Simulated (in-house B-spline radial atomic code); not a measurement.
# Br⁹⁺: excited configurations in jj coupling

How much energy does it take to promote electrons of Br⁹⁺ to other shells? Each configuration is solved by itself and compared with the reference.

Method: Dirac-Hartree-Fock, average of configuration, Fermi nucleus, basis-set limit. Code: in-house B-spline radial atomic code version 1.

### 1 Starting point

* element: bromine (Z = 35)
* charge: +9
* electrons: 26
* configuration: 1s2 2s2 2p6 3s2 3p6 3d-4 3d+4
* Hamiltonian: Dirac-Coulomb
* nucleus: Fermi, rms radius 4.163 fm

In configurations, a minus sign after the shell means j = l − 1/2 and a plus sign j = l + 1/2; the count of electrons follows.

Settings of the run:

```ini
Z = 35
electrons = 26.0
configuration = 1s2 2s2 2p6 3s2 3p6 3d-4 3d+4
hamiltonian = dirac
method = hf
spin_polarised = False
nucleus = fermi
rms_radius = 4.1629
mass_number = 79
atomic_mass = 78.918337574
speed_of_light = 137.035999084
```

This reference run was done before. Its total energy is -2576.575454 hartree, and its levels are (the highest eight at most):

```tsv
orbital	occupation	energy (eV)	<r> (bohr)
2s1/2	2	-2021.29	0.1885
2p1/2	2	-1834.25	0.1627
2p3/2	4	-1784.52	0.1664
3s1/2	2	-457.13	0.5366
3p1/2	2	-391.64	0.5375
3p3/2	4	-380.11	0.5471
3d3/2	4	-268.81	0.5367
3d5/2	4	-266.88	0.5401
```

### 2 1s2 2s2 2p6 3s2 3p6 3d-3 3d+4 5p-1

The settings differ from step 1 so:

```diff
@@ -2,3 +2,3 @@
 electrons = 26.0
-configuration = 1s2 2s2 2p6 3s2 3p6 3d-4 3d+4
+configuration = 1s2 2s2 2p6 3s2 3p6 3d-3 3d+4 5p-1
 hamiltonian = dirac
```

From the run's result record (rounded, not every field):

```text
{
  "status": "converged",
  "iterations": 9,
  "energy [hartree]": {"total": -2569.83287726, "kinetic": 2637.2097898, "nuclear": -6004.36072625, "coulomb": 878.818964883, "exact_exchange": -81.5009056992},
  "breit [hartree]": {"gaunt": 1.42354, "retardation": -0.1353292, "frequency_dependence": -0.006291491},
  "qed [hartree]": {"self_energy": 0.9579455, "uehling": -0.09690309, "wichmann_kroll": 0.001040489},
  "recoil [hartree]": 0.01313317,
  "total_with_corrections [hartree]": -2567.67574232,
  "orbitals [hartree, bohr; first row names the columns]": [
    ["name", "occ", "eps", "<r>"],
    ["1s1/2", 2.0, -506.85355, 0.042732],
    ["2s1/2", 2.0, -75.44824, 0.18844],
    ["2p1/2", 2.0, -68.544733, 0.16253],
    ["2p3/2", 4.0, -66.759288, 0.1663],
    ["3s1/2", 2.0, -17.696894, 0.53118],
    ["3p1/2", 2.0, -15.205966, 0.53068],
    ["3p3/2", 4.0, -14.873563, 0.53952],
    ["3d3/2", 3.0, -10.813842, 0.52283],
    ["3d5/2", 4.0, -10.757468, 0.52566],
    ["5p1/2", 1.0, -3.0132605, 2.4228]
  ],
  "sum_r [bohr^k]": {"-1": 171.5537, "1": 11.82833, "2": 11.81273},
  "energy_minus_base [hartree]": 6.74257674,
  "energy_minus_base_with_corrections [hartree]": 6.74136841
}
```

It took 0.7 s on 1 thread, shared host.

energy_minus_base is the energy less that of the reference run.

Radial density 4πr²n(r) and radial functions P(r) = rR(r):

```tsv
r (bohr)	4πr²n	3d5/2	5p1/2
0.00360	4.382	0.0000	0.0027
0.00541	8.487	0.0001	0.0052
0.00814	15.46	0.0004	0.0103
0.0123	25.71	0.0013	0.0205
0.0184	36.80	0.0039	0.0393
0.0278	43.49	0.0122	0.0730
0.0418	40.61	0.0355	0.1246
0.0628	35.84	0.0962	0.1863
0.0946	43.98	0.2378	0.2210
0.142	51.19	0.5106	0.1544
0.214	34.47	0.9212	-0.0660
0.322	27.17	1.3043	-0.3119
0.485	31.34	1.3500	-0.2452
0.730	14.10	0.9306	0.2452
1.10	1.892	0.3654	0.5060
1.65	0.07309	0.0632	-0.1943
2.49	0.6353	0.0029	-0.7970
3.74	0.1082	0.0000	-0.3290
5.63	0.0004865	0.0000	-0.0221
8.48	1.440e-08	0.0000	-0.0001
```

Clear maxima of the radial density (full grid of the record): 0.028, 0.14, 0.48, 2.5 bohr.

X-ray form factor of the spherical density:

```tsv
sinθ/λ (1/Å)	f (electrons)
0	26.000
0.1	25.219
0.2	23.594
0.3	21.855
0.4	19.905
0.6	15.538
0.8	11.851
1	9.271
1.4	6.620
1.8	5.427
2.5	3.859
4	1.799
6	1.122
```

### 3 Configuration 1s2 2s2 2p6 3s2 3p-2 3p+3 3d-3 3d+5 4f+1

The settings differ from step 2 so:

```diff
@@ -2,3 +2,3 @@
 electrons = 26.0
-configuration = 1s2 2s2 2p6 3s2 3p6 3d-3 3d+4 5p-1
+configuration = 1s2 2s2 2p6 3s2 3p-2 3p+3 3d-3 3d+5 4f+1
 hamiltonian = dirac
```

Main fields:

```text
{
  "status": "converged",
  "iterations": 9,
  "energy [hartree]": {"total": -2565.83161587, "kinetic": 2633.01003106, "nuclear": -6000.44585883, "coulomb": 882.277127692, "exact_exchange": -80.6729158008},
  "breit [hartree]": {"gaunt": 1.412898, "retardation": -0.1335864, "frequency_dependence": -0.006100108},
  "qed [hartree]": {"self_energy": 0.9576549, "uehling": -0.09691882, "wichmann_kroll": 0.001040642},
  "recoil [hartree]": 0.01309955,
  "total_with_corrections [hartree]": -2563.68352793,
  "orbitals [hartree, bohr; first row names the columns]": [
    ["name", "occ", "eps", "<r>"],
    ["1s1/2", 2.0, -506.90766, 0.042726],
    ["2s1/2", 2.0, -75.28157, 0.18837],
    ["2p1/2", 2.0, -68.395627, 0.16241],
    ["2p3/2", 4.0, -66.606067, 0.16651],
    ["3s1/2", 2.0, -17.410526, 0.53186],
    ["3p1/2", 2.0, -14.984357, 0.53139],
    ["3p3/2", 3.0, -14.761583, 0.53922],
    ["3d3/2", 3.0, -10.600944, 0.52387],
    ["3d5/2", 5.0, -10.504667, 0.52739],
    ["4f7/2", 1.0, -3.2327369, 1.6765]
  ],
  "sum_r [bohr^k]": {"-1": 171.4419, "1": 11.08225, "2": 8.416492},
  "energy_minus_base [hartree]": 10.7438381,
  "energy_minus_base_with_corrections [hartree]": 10.7335828
}
```

It took 0.75 s on 1 thread, shared host.

### 4 1s2 2s2 2p6 3s2 3p-2 3p+3 3d-3 3d+5 6g+1

The settings differ from step 3 so:

```diff
@@ -2,3 +2,3 @@
 electrons = 26.0
-configuration = 1s2 2s2 2p6 3s2 3p-2 3p+3 3d-3 3d+5 4f+1
+configuration = 1s2 2s2 2p6 3s2 3p-2 3p+3 3d-3 3d+5 6g+1
 hamiltonian = dirac
```

Main fields:

```text
{
  "status": "converged",
  "iterations": 9,
  "energy [hartree]": {"total": -2563.99068467, "kinetic": 2631.17125796, "nuclear": -5987.2141627, "coulomb": 872.685389018, "exact_exchange": -80.6331689397},
  "breit [hartree]": {"gaunt": 1.412948, "retardation": -0.1335761, "frequency_dependence": -0.006100644},
  "qed [hartree]": {"self_energy": 0.9576618, "uehling": -0.09691938, "wichmann_kroll": 0.001040648},
  "recoil [hartree]": 0.01309582,
  "total_with_corrections [hartree]": -2561.84253443,
  "orbitals [hartree, bohr; first row names the columns]": [
    ["name", "occ", "eps", "<r>"],
    ["1s1/2", 2.0, -507.2861, 0.042726],
    ["2s1/2", 2.0, -75.662956, 0.18837],
    ["2p1/2", 2.0, -68.776292, 0.16241],
    ["2p3/2", 4.0, -66.987105, 0.16652],
    ["3s1/2", 2.0, -17.79578, 0.53163],
    ["3p1/2", 2.0, -15.370099, 0.53113],
    ["3p3/2", 3.0, -15.145, 0.5388],
    ["3d3/2", 3.0, -10.985905, 0.5233],
    ["3d5/2", 5.0, -10.884728, 0.52625],
    ["6g9/2", 1.0, -1.3912343, 4.3855]
  ],
  "sum_r [bohr^k]": {"-1": 171.0638, "1": 13.78168, "2": 26.89377},
  "energy_minus_base [hartree]": 12.5847693,
  "energy_minus_base_with_corrections [hartree]": 12.5745763
}
```

It took 0.77 s on 1 thread, shared host.

### 5 Configuration 1s2 2s2 2p6 3s2 3p6 3d-1 3d+6 5d-1

The settings differ from step 4 so:

```diff
@@ -2,3 +2,3 @@
 electrons = 26.0
-configuration = 1s2 2s2 2p6 3s2 3p-2 3p+3 3d-3 3d+5 6g+1
+configuration = 1s2 2s2 2p6 3s2 3p6 3d-1 3d+6 5d-1
 hamiltonian = dirac
```

Main fields:

```text
{
  "status": "converged",
  "iterations": 13,
  "energy [hartree]": {"total": -2569.28893492, "kinetic": 2636.43442847, "nuclear": -6001.85495866, "coulomb": 879.027647762, "exact_exchange": -82.8960524897},
  "breit [hartree]": {"gaunt": 1.419098, "retardation": -0.1351997, "frequency_dependence": -0.006319866},
  "qed [hartree]": {"self_energy": 0.958264, "uehling": -0.09690447, "wichmann_kroll": 0.001040502},
  "recoil [hartree]": 0.01313078,
  "total_with_corrections [hartree]": -2567.13582516,
  "orbitals [hartree, bohr; first row names the columns]": [
    ["name", "occ", "eps", "<r>"],
    ["1s1/2", 2.0, -506.92079, 0.042732],
    ["2s1/2", 2.0, -75.497196, 0.18843],
    ["2p1/2", 2.0, -68.483717, 0.16225],
    ["2p3/2", 4.0, -66.867967, 0.16644],
    ["3s1/2", 2.0, -17.736828, 0.53114],
    ["3p1/2", 2.0, -14.999068, 0.53247],
    ["3p3/2", 4.0, -15.03328, 0.53861],
    ["3d3/2", 1.0, -10.730219, 0.53043],
    ["3d5/2", 6.0, -10.821849, 0.52517],
    ["5d3/2", 1.0, -2.6158449, 2.6993]
  ],
  "sum_r [bohr^k]": {"-1": 171.4821, "1": 12.11498, "2": 13.52711},
  "energy_minus_base [hartree]": 7.28651908,
  "energy_minus_base_with_corrections [hartree]": 7.28128557
}
```

Run time: 0.92 s. Hardware: 1 thread, shared host.

### 6 Run with 1s2 2s2 2p6 3s2 3p6 3d-2 3d+5 6s1

The settings differ from step 5 so:

```diff
@@ -2,3 +2,3 @@
 electrons = 26.0
-configuration = 1s2 2s2 2p6 3s2 3p6 3d-1 3d+6 5d-1
+configuration = 1s2 2s2 2p6 3s2 3p6 3d-2 3d+5 6s1
 hamiltonian = dirac
```

Main fields:

```text
{
  "status": "converged",
  "iterations": 9,
  "energy [hartree]": {"total": -2568.86679957, "kinetic": 2636.13419767, "nuclear": -5998.34865266, "coulomb": 875.059253982, "exact_exchange": -81.7115985546},
  "breit [hartree]": {"gaunt": 1.420505, "retardation": -0.1351868, "frequency_dependence": -0.006305762},
  "qed [hartree]": {"self_energy": 0.958459, "uehling": -0.09693566, "wichmann_kroll": 0.001040835},
  "recoil [hartree]": 0.01313379,
  "total_with_corrections [hartree]": -2566.71208915,
  "orbitals [hartree, bohr; first row names the columns]": [
    ["name", "occ", "eps", "<r>"],
    ["1s1/2", 2.0, -507.03164, 0.042732],
    ["2s1/2", 2.0, -75.616544, 0.18843],
    ["2p1/2", 2.0, -68.653391, 0.16239],
    ["2p3/2", 4.0, -66.957504, 0.16637],
    ["3s1/2", 2.0, -17.85032, 0.53088],
    ["3p1/2", 2.0, -15.229881, 0.53147],
    ["3p3/2", 4.0, -15.085131, 0.5388],
    ["3d3/2", 2.0, -10.944783, 0.5226],
    ["3d5/2", 5.0, -10.922114, 0.52494],
    ["6s1/2", 1.0, -2.084914, 3.6166]
  ],
  "sum_r [bohr^k]": {"-1": 171.382, "1": 13.01901, "2": 19.81834},
  "energy_minus_base [hartree]": 7.70865443,
  "energy_minus_base_with_corrections [hartree]": 7.70502158
}
```

It took 0.68 s on 1 thread, shared host.

### 7 Configuration 1s2 2s2 2p6 3s2 3p-2 3p+3 3d-4 3d+4 7f+1

The settings differ from step 6 so:

```diff
@@ -2,3 +2,3 @@
 electrons = 26.0
-configuration = 1s2 2s2 2p6 3s2 3p6 3d-2 3d+5 6s1
+configuration = 1s2 2s2 2p6 3s2 3p-2 3p+3 3d-4 3d+4 7f+1
 hamiltonian = dirac
```

Main fields:

```text
{
  "status": "converged",
  "iterations": 9,
  "energy [hartree]": {"total": -2563.76537177, "kinetic": 2631.03577723, "nuclear": -5985.28209365, "coulomb": 871.551459403, "exact_exchange": -81.0705147567},
  "breit [hartree]": {"gaunt": 1.415654, "retardation": -0.1335956, "frequency_dependence": -0.006087452},
  "qed [hartree]": {"self_energy": 0.9575045, "uehling": -0.09691841, "wichmann_kroll": 0.001040637},
  "recoil [hartree]": 0.01308995,
  "total_with_corrections [hartree]": -2561.61468369,
  "orbitals [hartree, bohr; first row names the columns]": [
    ["name", "occ", "eps", "<r>"],
    ["1s1/2", 2.0, -507.34101, 0.042726],
    ["2s1/2", 2.0, -75.719513, 0.18837],
    ["2p1/2", 2.0, -68.887876, 0.16256],
    ["2p3/2", 4.0, -67.01465, 0.16645],
    ["3s1/2", 2.0, -17.858025, 0.53173],
    ["3p1/2", 2.0, -15.552924, 0.5305],
    ["3p3/2", 3.0, -15.148318, 0.53936],
    ["3d3/2", 4.0, -11.067224, 0.52325],
    ["3d5/2", 4.0, -10.935763, 0.52674],
    ["7f7/2", 1.0, -1.0502301, 6.5155]
  ],
  "sum_r [bohr^k]": {"-1": 171.0086, "1": 15.91111, "2": 53.36976},
  "energy_minus_base [hartree]": 12.8100822,
  "energy_minus_base_with_corrections [hartree]": 12.802427
}
```

Wall time 0.81 s (1 thread, shared host).

### 8 1s2 2s2 2p6 3s2 3p6 3d-2 3d+5 6p+1

The settings differ from step 7 so:

```diff
@@ -2,3 +2,3 @@
 electrons = 26.0
-configuration = 1s2 2s2 2p6 3s2 3p-2 3p+3 3d-4 3d+4 7f+1
+configuration = 1s2 2s2 2p6 3s2 3p6 3d-2 3d+5 6p+1
 hamiltonian = dirac
```

Main fields:

```text
{
  "status": "converged",
  "iterations": 9,
  "energy [hartree]": {"total": -2568.70442033, "kinetic": 2635.94232791, "nuclear": -5997.64276507, "coulomb": 874.704383648, "exact_exchange": -81.708366821},
  "breit [hartree]": {"gaunt": 1.420573, "retardation": -0.1352435, "frequency_dependence": -0.006315722},
  "qed [hartree]": {"self_energy": 0.9581503, "uehling": -0.09690492, "wichmann_kroll": 0.001040508},
  "recoil [hartree]": 0.01312983,
  "total_with_corrections [hartree]": -2566.54999088,
  "orbitals [hartree, bohr; first row names the columns]": [
    ["name", "occ", "eps", "<r>"],
    ["1s1/2", 2.0, -507.04403, 0.042732],
    ["2s1/2", 2.0, -75.628734, 0.18843],
    ["2p1/2", 2.0, -68.666386, 0.16239],
    ["2p3/2", 4.0, -66.971871, 0.16636],
    ["3s1/2", 2.0, -17.8626, 0.53098],
    ["3p1/2", 2.0, -15.243802, 0.53148],
    ["3p3/2", 4.0, -15.10085, 0.53874],
    ["3d3/2", 2.0, -10.959217, 0.5226],
    ["3d5/2", 5.0, -10.937091, 0.52494],
    ["6p3/2", 1.0, -1.9225304, 3.8281]
  ],
  "sum_r [bohr^k]": {"-1": 171.3618, "1": 13.23038, "2": 21.61944},
  "energy_minus_base [hartree]": 7.87103367,
  "energy_minus_base_with_corrections [hartree]": 7.86711985
}
```

It took 0.69 s on 1 thread, shared host.

### 9 1s2 2s2 2p6 3s2 3p6 3d-3 3d+5

The settings differ from step 8 so:

```diff
@@ -2,3 +2,3 @@
 electrons = 26.0
-configuration = 1s2 2s2 2p6 3s2 3p6 3d-2 3d+5 6p+1
+configuration = 1s2 2s2 2p6 3s2 3p6 3d-3 3d+5
 hamiltonian = dirac
```

Main fields:

```text
{
  "status": "converged",
  "iterations": 9,
  "energy [hartree]": {"total": -2576.52111246, "kinetic": 2643.71947052, "nuclear": -6042.55580718, "coulomb": 905.860551442, "exact_exchange": -83.5453272445},
  "breit [hartree]": {"gaunt": 1.422793, "retardation": -0.135344, "frequency_dependence": -0.006277121},
  "qed [hartree]": {"self_energy": 0.9575633, "uehling": -0.09686554, "wichmann_kroll": 0.001040083},
  "recoil [hartree]": 0.01312102,
  "total_with_corrections [hartree]": -2574.36508138,
  "orbitals [hartree, bohr; first row names the columns]": [
    ["name", "occ", "eps", "<r>"],
    ["1s1/2", 2.0, -505.73329, 0.04273],
    ["2s1/2", 2.0, -74.28896, 0.18852],
    ["2p1/2", 2.0, -67.362626, 0.16257],
    ["2p3/2", 4.0, -65.61546, 0.16642],
    ["3s1/2", 2.0, -16.802051, 0.53654],
    ["3p1/2", 2.0, -14.275809, 0.5382],
    ["3p3/2", 4.0, -14.030072, 0.54658],
    ["3d3/2", 3.0, -9.8623879, 0.53697],
    ["3d5/2", 5.0, -9.822227, 0.53981]
  ],
  "sum_r [bohr^k]": {"-1": 172.645, "1": 10.0991, "2": 5.799052},
  "energy_minus_base [hartree]": 0.0543415425,
  "energy_minus_base_with_corrections [hartree]": 0.0520293544
}
```

Wall time 0.49 s (1 thread, shared host).

### 10 Energies above the reference

| net move | configuration | energy above the reference (eV) | with Breit, QED, recoil (eV) | largest <r> (bohr) |
| --- | --- | --- | --- | --- |
| 3d3/2 → 3d5/2 | 1s2 2s2 2p6 3s2 3p6 3d-3 3d+5 | 1.479 | 1.416 | 0.547 |
| 3d3/2 → 5p1/2 | 1s2 2s2 2p6 3s2 3p6 3d-3 3d+4 5p-1 | 183.47 | 183.44 | 2.42 |
| 3×3d3/2 → 2×3d5/2, 5d3/2 | 1s2 2s2 2p6 3s2 3p6 3d-1 3d+6 5d-1 | 198.28 | 198.13 | 2.70 |
| 2×3d3/2 → 3d5/2, 6s | 1s2 2s2 2p6 3s2 3p6 3d-2 3d+5 6s1 | 209.76 | 209.66 | 3.62 |
| 2×3d3/2 → 3d5/2, 6p3/2 | 1s2 2s2 2p6 3s2 3p6 3d-2 3d+5 6p+1 | 214.18 | 214.08 | 3.83 |
| 3d3/2, 3p3/2 → 3d5/2, 4f7/2 | 1s2 2s2 2p6 3s2 3p-2 3p+3 3d-3 3d+5 4f+1 | 292.35 | 292.08 | 1.68 |
| 3d3/2, 3p3/2 → 3d5/2, 6g9/2 | 1s2 2s2 2p6 3s2 3p-2 3p+3 3d-3 3d+5 6g+1 | 342.45 | 342.17 | 4.39 |
| 3p3/2 → 7f7/2 | 1s2 2s2 2p6 3s2 3p-2 3p+3 3d-4 3d+4 7f+1 | 348.58 | 348.37 | 6.52 |

The lowest of them is 3d3/2 → 3d5/2 at 1.479 eV and the highest 3p3/2 → 7f7/2 at 348.58 eV. 3 of them lie more than 2 % above the ionisation threshold that Koopmans' theorem gives (266.88 eV), where such states can decay by emitting an electron. Two partly filled shells share a symmetry and can mix in the average, which may lower the energy, for: 3×3d3/2 → 2×3d5/2, 5d3/2. These are averages over configurations, without correlation, not spectroscopic levels.
